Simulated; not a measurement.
Working through vertical energies of changing the electron count of C2H5BO2, SMILES OC1(O)BC1

With the program, Python API.

Run as a notebook:

In [1]:
```python
import dft as az
```

In [2]:
```python
def single_point(molecule, charge=0, unpaired=0):
    calc = (
        molecule.calculation()
        .basis(gaussian="def2-SVPD")
        .functional("r2scan0")
    )
    if charge:
        calc = calc.charge(charge)
    if unpaired:
        calc = calc.spin("collinear", total=unpaired)
    return calc.run().report["free_energy_ev"]

geometry_ang = [
    ("O", (-0.8343, -0.6282, -1.2322)),
    ("C", (0.085, -0.14, -0.342)),
    ("O", (1.3615, 0.0024, -0.8395)),
    ("B", (0.0098, -0.6348, 1.1702)),
    ("C", (-0.3434, 0.8579, 0.6233)),
    ("H", (-0.9178, 0.1201, -1.9593)),
    ("H", (1.6911, -0.9033, -1.1205)),
    ("H", (0.0263, -1.4541, 2.0097)),
    ("H", (-1.4214, 1.1398, 0.6846)),
    ("H", (0.4262, 1.5891, 1.0087)),
]
system = az.Crystal.molecule()
for symbol, xyz in geometry_ang:
    system = system.atom(symbol, xyz)
```

In [3]:
```python
# delta-SCF style differences, no relaxation
parent = single_point(system, 0, 0)
cation = single_point(system, 1, 1)
print(f"E(N)   = {parent:.5f} eV")
print(f"E(N-1) = {cation:.5f} eV  (1 unpaired)")
print(f"vertical ionisation energy {cation - parent:.3f} eV")
anion = single_point(system, -1, 1)
print(f"E(N+1) = {anion:.5f} eV  (1 unpaired)")
print(f"vertical electron affinity {parent - anion:.3f} eV" + ("" if anion < parent else " (unbound in this basis)"))
print(f"fundamental gap IP - EA = {cation + anion - 2 * parent:.3f} eV")
```
```text
E(N)   = -6913.78595 eV
E(N-1) = -6905.13267 eV  (1 unpaired)
vertical ionisation energy 8.653 eV
E(N+1) = -6913.71926 eV  (1 unpaired)
vertical electron affinity -0.067 eV (unbound in this basis)
fundamental gap IP - EA = 8.720 eV
```

At this unrelaxed geometry removing an electron costs 8.65 eV and an added one is unbound in this basis (by 0.07 eV).

Caveats:
- Total energies depend on the basis set; only differences at equal settings carry meaning.
- The geometry is a force-field or estimated start, not a minimum of this method, and the basis set is short of its limit. All parts are taken at fixed geometry, without zero-point energy. At an unrelaxed start these energies can be a whole eV from those at the minimum, and a small affinity can change sign.
- A negative electron affinity means that the anion is unbound here; its size hangs on the basis and tends to about zero as the basis grows, and so does its part in any gap built on it.
- It ran for 44 s on 1 thread of Arm Neoverse V1, with other jobs on the host, peak memory 0.46 GiB.
